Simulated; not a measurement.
# CdTe: one crystal by all-electron and frozen-core methods, part 2 of 2

Aim: solve CdTe at one geometry with LAPW, all electrons, PAW on the default files and all-electron PAW on datasets made for the crystal, and see where they agree.

DFT PBE; a Materials Project cell. «Crystal datasets» are all-electron PAW datasets made for this crystal. The steps go on from the part before.

**3. PAW on the default files**

File input.yaml:

```yaml
crystal:
  lattice:
    - [4.6332671542, 0.0, 0.0]
    - [-2.3166335771, 4.012527058, 0.0]
    - [0.0, 0.0, 7.60243218]
  atoms:
    - { symbol: Cd, position: [0.3333333333, 0.6666666667, 0.00036456] }
    - { symbol: Cd, position: [0.6666666667, 0.3333333333, 0.50036456] }
    - { symbol: Te, position: [0.3333333333, 0.6666666667, 0.37463544] }
    - { symbol: Te, position: [0.6666666667, 0.3333333333, 0.87463544] }
kpoints:
  mp_grid: { grid: [8, 8, 4] }
  band_path:
    path:
      - [0.0, 0.0, 0.0]
      - [0.5, 0.0, 0.0]
      - [0.3333333333, 0.3333333333, 0.0]
      - [0.0, 0.0, 0.0]
      - [0.0, 0.0, 0.5]
      - [0.5, 0.0, 0.5]
      - [0.3333333333, 0.3333333333, 0.5]
      - [0.0, 0.0, 0.5]
      - [0.5, 0.0, 0.5]
    npoints: 14
scf:
  occupations: { method: fermi_dirac, width: 0.01 }
hamiltonian:
  xc: pbe
  pseudopotentials: { kind: paw }
output:
  forces: true
  stress: true
  eigenvalues: true
  efg: { contact_densities: true }
  populations: true
  bader: true
  dos: { projected: true, de: 0.2, e_range: [-14, 8] }
  write_density: true
  write_potential: true
  elf: true
  volumetric_format: npy
```

On the command line:

```bash
> dft run input.yaml --threads 1 --pin off --max-ram 4096MiB --backend cpu --events-out ev --progress --plain --runs-dir out
```

Standard output:

```text
Cd, Te: output.efg is read without spin–orbit coupling, which moves field gradients at and beside such atoms by some per cent and up to a factor of two; PAW files take it under magnetization.noncollinear and magnetization.spin_orbit
Engine: dft
Pseudopotentials: kind: paw
Pseudopotential: Cd, paw, valence charge 20, recommended cutoff 420 eV (normal)
Pseudopotential: Te, paw, valence charge 16, recommended cutoff 420 eV (normal)
Functional definition: PBE
  parameter kappa = 0.804
  parameter beta = 0.06672455060314922
  exchange = pbe_x(kappa = kappa, mu = beta*pi^2/3)
  correlation = pbe_c(beta = beta)
Crystal: 4 atoms, lattice volume = 141.338 Å³
Basis set: ecut = 420 eV, 2779 PW (Γ), exchange–correlation on 64×64×108 points (8 copies of the dense FFT grid, shifted against one another)
Bands: 44, of which v1, the nominal top of the filled ones, is band 36 counted from 1 (35 counted from 0)
Symmetry: 12 space group operations
Space group: P63mc (ITA 186), of the structure as read, at distance tolerance 5.2e-5 Å
k-points: 30 of 256 (time reversal used)
Non-local potential: Cd, projectors of the file, l = 0: 3, l = 1: 2, l = 2: 2, l = 3: 1
Non-local potential: Te, projectors of the file, l = 0: 2, l = 1: 2, l = 2: 2, l = 3: 2
PAW form: soft (Blöchl's): semilocal exchange-correlation on the pseudo side does not see the compensation charge
PAW one-centre angular grid: Cd, 590 points (default); XC on 64 Gauss nodes
PAW one-centre angular grid: Te, 590 points (default); XC on 64 Gauss nodes
Initial density: superposition of atomic densities (neutral atoms: chi_scale 0, normalization atom), corrected by the library's trained network
Initial wavefunctions: pseudopotential atomic-orbital guess
Functional: x = pbe(κ = 0.804, μ = 0.2195149727645171), c = pbe(β = 0.06672455060314922)
SCF iter   1: F=—  HF=-30470.652947 eV  |F-HF|=—  |Δ(HF+E_count)|=         —  Δρ=1.35e-3  dr2=6.34e-3  ethr=1.77e-3  ⟨swp⟩=7.9  Hψ=5495  notcnv=0
preconditioner: auto → Resta (q_TF=auto, 2.438 Å⁻¹)  ε∞=3.8  [insulator: Δε(μ)=0.670 eV  Ē_g=11.259 eV  σ=0.010 eV  W_gap=1.00  n_scr=34 (ndim 8)  ℏωp=18.7 eV  f_vac=0.200  D(μ)=0.00/eV (n_scr^D=0)  ε∞_Penn≈3.8]
SCF iter   2: F=—  HF=-30470.652228 eV  |F-HF|=—  |Δ(HF+E_count)|=   7.19e-4  Δρ=8.09e-4  dr2=2.10e-3  ethr=8.81e-6  ⟨swp⟩=3.0  Hψ=2383  notcnv=0  defer=79
SCF iter   3: F=—  HF=-30470.652061 eV  |F-HF|=—  |Δ(HF+E_count)|=   1.66e-4  Δρ=4.09e-4  dr2=1.71e-4  ethr=2.91e-6  ⟨swp⟩=2.2  Hψ=1951  notcnv=0  defer=79
SCF iter   4: F=—  HF=-30470.652043 eV  |F-HF|=—  |Δ(HF+E_count)|=   1.80e-5  Δρ=1.20e-4  dr2=3.37e-5  ethr=2.37e-7  ⟨swp⟩=2.0  Hψ=2129  notcnv=0  defer=79
SCF iter   5: F=—  HF=-30470.652078 eV  |F-HF|=—  |Δ(HF+E_count)|=   3.49e-5  Δρ=4.77e-5  dr2=6.29e-6  ethr=4.68e-8  ⟨swp⟩=2.0  Hψ=1781  notcnv=0  defer=79
SCF iter   6: F=—  HF=-30470.652085 eV  |F-HF|=—  |Δ(HF+E_count)|=   6.68e-6  Δρ=1.28e-5  dr2=4.08e-7  ethr=8.74e-9  ⟨swp⟩=2.0  Hψ=1781  notcnv=0  defer=79
SCF iter   7: F=-30470.652086 eV  HF=-30470.652086 eV  |F-HF|=3.66e-8  |Δ(HF+E_count)|=   7.81e-7  Δρ=5.75e-6  dr2=5.74e-8  ethr=1.39e-10  ⟨swp⟩=14.9  Hψ=9565  notcnv=0
SCF 1 converged in 7 iterations: F = -30470.652086 eV  dr2 = 5.74e-8
NSCF: frozen V_eff on 113 k-points
SCF converged after 7 iterations
Free energy (F): -30470.652086 eV
Harris-Foulkes:  -30470.652086 eV  (|F-HF|=3.66e-8)
Internal energy: -30470.652086 eV  (E = F + TS)
E sigma→0 (E₀):  -30470.652086 eV
Fermi energy:    7.307662 eV
--- Per-component energies (eV) ---
  E_band       = -1610.245678
  E_kinetic    = 1370.084915
  E_local      = -11023.874086  (includes V_loc(G=0)·N_el)
  E_nonlocal   = -553.474702
  E_hartree    = 5544.667599
  E_xc         = -601.490175
  E_vxc        = -650.768453  (∫ρ·V_xc dr)
  E_paw        = -17491.979765  (= ΣΔE_a)
  E_vpaw       = -1841.556179  (= ΣTr[D̂ρ^β])
  E_aug_tail   = -0.000341  (compensation charges beyond the density's cutoff)
  E_ewald      = -7714.585530
  E_smearing   = -0.000000  (= −TS)
  E_closure    = 0.000000  (closes the sum)
  Σ components = -30470.652086   (vs F -30470.652086, Δ=0.00e0)
--- Forces (eV/Å), atoms counted from 1 ---
  atom   1  Cd     0.00000000    -0.00000000    -0.00077412
  atom   2  Cd    -0.00000000     0.00000000    -0.00077412
  atom   3  Te    -0.00000000    -0.00000000     0.00077341
  atom   4  Te    -0.00000000     0.00000000     0.00077341
  max |Σ_I F_I| component: 1.42e-6 eV/Å
--- Stress (GPa, compression-positive) ---
        0.967488       0.000000      -0.000000
       -0.000000       0.967488       0.000000
       -0.000000       0.000000       0.972707
  P = ⅓ Tr σ = 0.9692 GPa (9.692 kbar)
--- PAW observables at the nuclei: V_zz in 10²¹ V/m², potentials from the cell's mean, atoms counted from 1 ---
  atom   1  Cd V_zz =    +0.072502   η = 0.0000   by run symmetry: allowed
            electrostatic potential = -7703.868189 V   contact ρ = 1035920.073426 e/Å³
  atom   2  Cd V_zz =    +0.072502   η = 0.0000   by run symmetry: allowed
            electrostatic potential = -7703.868189 V   contact ρ = 1035920.073426 e/Å³
  atom   3  Te V_zz =    +0.820191   η = 0.0000   by run symmetry: allowed
            electrostatic potential = -8645.955485 V   contact ρ = 1468716.758066 e/Å³
  atom   4  Te V_zz =    +0.820191   η = 0.0000   by run symmetry: allowed
            electrostatic potential = -8645.955485 V   contact ρ = 1468716.758066 e/Å³
--- Band table (eV; the first three rows and the last of 30) ---
  k-point 0: bands = ["-95.0920", "-95.0920", "-56.1546", "-56.1546", "-56.1546", "-56.1546", "-56.1543", "-56.1543", "-28.9967", "-28.9967", "-28.9948", "-28.9948", "-28.9947", "-28.9947", "-28.9885", "-28.9885", "-28.9883", "-28.9883", "-4.0287", "-3.6645", "-1.2147", "-1.2092", "-1.2092", "-1.1667", "-1.1667", "-0.9980", "-0.9980", "-0.9690", "-0.9690", "-0.6608", "2.7258", "6.2167", "6.2167", "6.8877", "6.9573", "6.9573", "7.6511", "8.5842", "11.5299", "11.5299", "11.7388", "12.6703", "12.6703", "14.2661"]
  k-point 1: bands = ["-95.0920", "-95.0920", "-56.1546", "-56.1546", "-56.1546", "-56.1546", "-56.1543", "-56.1543", "-28.9967", "-28.9967", "-28.9948", "-28.9948", "-28.9947", "-28.9947", "-28.9885", "-28.9885", "-28.9883", "-28.9883", "-3.9738", "-3.7151", "-1.2041", "-1.2041", "-1.1747", "-1.1741", "-1.1741", "-0.9929", "-0.9929", "-0.9723", "-0.9723", "-0.8049", "3.1855", "5.7060", "6.3136", "6.3136", "6.8351", "6.8351", "8.6134", "8.7024", "11.5196", "11.6422", "11.6422", "12.4189", "12.4189", "13.5899"]
  k-point 2: bands = ["-95.0920", "-95.0920", "-56.1546", "-56.1546", "-56.1546", "-56.1546", "-56.1543", "-56.1543", "-28.9967", "-28.9967", "-28.9948", "-28.9948", "-28.9948", "-28.9948", "-28.9884", "-28.9884", "-28.9884", "-28.9884", "-3.8424", "-3.8424", "-1.1902", "-1.1902", "-1.1902", "-1.1902", "-1.0366", "-1.0366", "-0.9817", "-0.9817", "-0.9817", "-0.9817", "4.3002", "4.3002", "6.5620", "6.5620", "6.5620", "6.5620", "8.9399", "8.9399", "11.9701", "11.9701", "11.9701", "11.9701", "12.1600", "12.1600"]
  k-point 29: bands = ["-95.0920", "-95.0920", "-56.1546", "-56.1546", "-56.1546", "-56.1546", "-56.1543", "-56.1543", "-28.9965", "-28.9965", "-28.9948", "-28.9948", "-28.9947", "-28.9947", "-28.9883", "-28.9883", "-28.9882", "-28.9882", "-3.5807", "-3.5807", "-1.1239", "-1.1239", "-1.1175", "-1.1175", "-1.0051", "-1.0051", "-0.9870", "-0.9870", "-0.5382", "-0.5382", "2.8606", "2.8606", "4.7447", "4.7447", "5.8438", "5.8438", "9.7967", "9.7967", "11.8984", "11.8984", "12.4245", "12.4245", "14.1185", "14.1185"]
--- Löwdin populations: 4 sites ---
  site symbol       q [e]
     0     Cd     18.8662
     1     Cd     18.8662
     2     Te     16.9213
     3     Te     16.9213
  spilling = 0.005901 (of n_electrons = 72.000000)
--- Bader charges: 4 sites ---
  site symbol  charge [e]  shift [e]
     0     Cd      0.5242     0.0007
     1     Cd      0.5242     0.0007
     2     Te     -0.5242     0.0007
     3     Te     -0.5242     0.0007
  estimated error of the sums over rays = 2.9e-4 e
```

It took 64 s on 1 thread of Intel Xeon Platinum 8488C (Sapphire Rapids), shared host; peak memory 0.7 GiB.

In short: pressure 0.97 GPa; gap 0.69 eV, direct at Γ; Vzz Cd1 0.07 (η = 0.00), Te3 0.82 (η = 0.00) (10²¹ V/m²).

```
atom  Bader charge (e)  basin volume (Å³)
 Cd1             +0.52              25.70
 Te3             -0.52              44.38
```

Density in a lattice plane of the grid's cell (edges 4.63 and 7.60 Å, at 0.333 of the third edge), which holds Cd and Te.

Values in e/Å³, 12 rows by 8 columns:
```
 0.17  0.10  0.11  0.25  1.01 10.08  6.28  0.59
 0.13  0.05  0.06  0.21  1.01 10.23  6.39  0.55
 0.06  0.02  0.03  0.10  0.34  0.74  0.61  0.23
 0.03  0.01  0.02  0.05  0.16  0.31  0.26  0.11
 0.06  0.04  0.04  0.09  0.60  4.56  2.86  0.28
 0.13  0.11  0.11  0.17  2.12 21.82 13.61  0.67
 0.17  0.20  0.19  0.18  0.60  4.44  2.79  0.31
 0.13  0.19  0.17  0.11  0.10  0.16  0.14  0.10
 0.06  0.09  0.08  0.05  0.03  0.03  0.03  0.03
 0.03  0.05  0.05  0.03  0.02  0.02  0.02  0.02
 0.06  0.08  0.07  0.06  0.08  0.10  0.10  0.07
 0.13  0.13  0.12  0.15  0.33  0.60  0.53  0.25
```
Columns run along the first of these edges and rows up along the second, over one cell in 8 and 12 even steps from the bottom left corner. Atoms in the plane (fractional): Cd at (0.67, 0.50), Te at (0.67, 0.87).

ELF in the same plane.

Ten even steps from ' ' (0.01) to '@' (0.87):
```
==::....::++##**==::::==**##
**::....--**##++..    ::++##
**::....--##**++..    ::++##
++::    --**##++==::::==**##
--..    ..==####********##**
..        ::==**********++--
          ..::::::::::::::..
..      ......::--====--::..
..::----::..::--++####++--..
--++++++==::::==##@@@@**--..
==**####**--..--++####++::::
**########==::::--====--..--
**########++--..::::::..::--
++********==::............--
--++++++==--..            ::
..::----::..                
  ........                  
..............::--====--::..
..........::==**########++--
--......::==####**++++**##**
```
Columns run along the first of these edges and rows up along the second, over one cell in 14 and 20 even steps from the bottom left corner. Atoms in the plane (fractional): Cd at (0.67, 0.50), Te at (0.67, 0.87).

Both are smooth fields of the valence electrons: close to the nuclei they are not physical.

Outside the cores ELF peaks at 0.68 beside Te, off the lines to its neighbours, 1.3 Å from Te; 0.68 on the Te–Cd line, 1.3 Å from Te.

**4. All-electron PAW on datasets made for the crystal**

input.yaml, as its differences from that of step 3:

```diff
@@ -23,3 +23,3 @@
       - [0.5, 0.0, 0.5]
-    npoints: 14
+    npoints: 8
 scf:
@@ -28,3 +28,3 @@
   xc: pbe
-  pseudopotentials: { kind: paw }
+  pseudopotentials: { kind: all_electron, datasets: crystal }
 output:
@@ -34,8 +34 @@
   efg: { contact_densities: true }
-  populations: true
-  bader: true
-  dos: { projected: true, de: 0.2, e_range: [-14, 8] }
-  write_density: true
-  write_potential: true
-  elf: true
-  volumetric_format: npy
```

On the command line:

```bash
> dft run input.yaml --threads 1 --pin off --max-ram 4096MiB --backend cpu --events-out ev --progress --plain --runs-dir out
```

Standard output, shortened:

```text
[...]
Cd, Te: output.efg is read without spin–orbit coupling, which moves field gradients at and beside such atoms by some per cent and up to a factor of two; PAW files take it under magnetization.noncollinear and magnetization.spin_orbit
[...]
Pseudopotentials: kind: all_electron
Pseudopotential: Cd, paw, valence charge 20, recommended cutoff 240 eV (normal), Koelling and Harmon's equation, gaussian nucleus
Pseudopotential: Te, paw, valence charge 16, recommended cutoff 240 eV (normal), Koelling and Harmon's equation, gaussian nucleus
Functional definition: PBE
[...]
Crystal: 4 atoms, lattice volume = 141.338 Å³
Basis set: ecut = 240 eV, 1189 PW (Γ), exchange–correlation on 48×48×80 points (8 copies of the dense FFT grid, shifted against one another)
Bands: 22, of which v1, the nominal top of the filled ones, is band 18 counted from 1 (17 counted from 0)
[...]
--- PAW observables at the nuclei: V_zz in 10²¹ V/m², potentials from the cell's mean, atoms counted from 1 ---
  atom   1  Cd V_zz =    +0.074627   η = 0.0000   by run symmetry: allowed
            electrostatic potential = -7703.794631 V   contact ρ = 1035900.488161 e/Å³
  atom   2  Cd V_zz =    +0.074627   η = 0.0000   by run symmetry: allowed
            electrostatic potential = -7703.794631 V   contact ρ = 1035900.488161 e/Å³
  atom   3  Te V_zz =    +0.810002   η = 0.0000   by run symmetry: allowed
            electrostatic potential = -8645.943236 V   contact ρ = 1468557.961476 e/Å³
  atom   4  Te V_zz =    +0.810002   η = 0.0000   by run symmetry: allowed
            electrostatic potential = -8645.943236 V   contact ρ = 1468557.961476 e/Å³
--- Band table (eV; the first three rows and the last of 30) ---
  k-point 0: bands = ["-2.7162", "-2.3520", "0.0954", "0.1010", "0.1010", "0.1434", "0.1434", "0.3117", "0.3117", "0.3407", "0.3407", "0.6493", "4.0384", "7.5291", "7.5291", "8.2001", "8.2696", "8.2696", "8.9632", "9.8965"]
[...]
```

It took 47 s on 1 thread of Intel Xeon Platinum 8488C (Sapphire Rapids), shared host; peak memory 0.86 GiB.

This run gives: pressure 0.98 GPa; gap 0.69 eV, direct at Γ; Vzz Cd1 0.07 (η = 0.00), Te3 0.81 (η = 0.00) (10²¹ V/m²).

```
atom  contact density (e/Å³)
 Cd1                 1035900
 Te3                 1468558
```

**5. The methods compared**

Highest filled and lowest empty level at the labelled points (eV from each run's valence-band top):

```
point  LAPW top  LAPW bottom  PAW top  PAW bottom  crystal datasets top  crystal datasets bottom
    Γ      0.00         0.69     0.00        0.69                  0.00                     0.69
    M     -0.73         2.48    -0.73        2.48                 -0.73                     2.48
    K     -1.65         3.44    -1.65        3.44                 -1.65                     3.44
    Γ      0.00         0.69     0.00        0.69                  0.00                     0.69
    A     -0.40         1.98    -0.40        1.98                 -0.40                     1.98
    L     -1.29         2.26    -1.29        2.26                 -1.29                     2.26
    H     -1.09         2.87    -1.10        2.87                 -1.09                     2.87
    A     -0.40         1.98    -0.40        1.98                 -0.40                     1.98
    L     -1.29         2.26    -1.29        2.26                 -1.29                     2.26
```

| method | pressure (GPa) | gap (eV) | Vzz Cd1 (10²¹ V/m²) | Vzz Te3 (10²¹ V/m²) | SCF cycles, all passes |
| --- | --- | --- | --- | --- | --- |
| LAPW | 0.98 | 0.69 | – | – | 9 |
| PAW | 0.97 | 0.69 | 0.07 | 0.82 | 7 |
| crystal datasets | 0.98 | 0.69 | 0.07 | 0.81 | 9 |

**6. Summary of results**

What follows sums up all 2 parts.

| quantity | value |
| --- | --- |
| pressure | LAPW 0.98, PAW 0.97, crystal datasets 0.98 GPa |
| gap (LAPW) | 0.69 eV, direct at Γ |
| Bader charges (PAW) | Cd1 +0.52, Te3 -0.52 e |
| highest ELF (PAW) | 0.68, 1.29 Å from Te |

What this shows: At this geometry the cell is under compression of 1.0 GPa, so it would expand if let go. A gap opens: 0.69 eV, direct at Γ. Spin-orbit coupling is left out, though the cell holds Te; it can shift such gaps by tenths of an eV. The top eV of the valence band is mostly Te 5p (96 % of the projected weight). The projection holds only the free atom's occupied shells (Cd 5s, Cd 4d, Te 5s, Te 5p in this range). The field gradient at Te3, the largest by crystal datasets, is 0.82 by PAW and 0.81 by crystal datasets (10²¹ V/m²), within 5 %. Spin–orbit coupling is left out, which moves gradients at and beside heavy atoms by some per cent and at worst by a factor of two. PAW lies -0.01 GPa from LAPW in pressure and less than 0.01 eV in the gap. The price, with the outputs that each input asks for: 2.7 min for LAPW against 64 s for PAW, about 2.6 to one.

These are semilocal Kohn-Sham gaps, which aren't the measured quantity. Such gaps usually fall short of the measured ones; spin-orbit coupling, left out here, narrows gaps with Te, so the two errors partly cancel.
